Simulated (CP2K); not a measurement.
**NiMoIrPdW in CP2K: the effect of functional**

Crystal: NiMoIrPdW.

```xyz
5
Lattice="4.1170 0.0000 0.0000 -2.0585 3.5655 0.0000 0.0000 0.0000 5.4458" Properties=species:S:1:pos:R:3 pbc="T T T"
Ni    0.0000    0.0000    5.2157
Mo    2.0585    1.1885    5.2367
Pd    2.0585    1.1885    2.5211
Ir    0.0000    2.3770    3.9521
W     0.0000    2.3770    1.2875
```

The cell was built by a generator and needn't be a form met in nature.

Alike in all runs:

| Item | Value |
| --- | --- |
| Program | CP2K 2026.2 |
| Task | band structure |
| Potentials or basis | GTH_POTENTIALS Ni GTH-PBE-q18, Pd GTH-PBE-q18, Ir GTH-PBE-q17, W GTH-PBE-q14; POTENTIAL_UZH Mo GTH-PBE-q14; TZVP-MOLOPT-SR-GTH, TZVP-MOLOPT-PBE-GTH basis |
| Density cutoff | 13606 eV |
| k mesh | 8 × 8 × 5 |
| Occupations | fermi-dirac, width 0.05 eV |
| Spin | collinear spin, ferromagnetic start |
| Starting moments | [1.0, 1.0, 0.0, 0.6, 0.0] μB |

One run gave: pressure -4.8 GPa. Which functional did it use?
A. LDA
B. r2SCAN
C. RPBE
D. vdW-DF-cx
E. PBEsol

B.

```csv
functional,pressure (GPa)
vdW-DF-cx,-6.1
LDA,-11.6
PBEsol,-7.3
RPBE,3.7
r2SCAN,-4.8
```

Caveats: the potentials were made for another functional, which shifts forces and pressure; the basis of atomic orbitals isn't converged, which shifts pressures, moduli and gaps.

Wall time of the runs with 5 atoms in the input: vdW-DF-cx band structure, 12 min; LDA band structure, 18 min; RPBE band structure, 20 min; PBEsol band structure, 21 min; r2SCAN band structure, 36 min. They ran on 4 threads of Arm Neoverse N1 or Intel Xeon 6975P-C (Granite Rapids). Each time covers all that its run computed. The hosts were shared with other jobs.
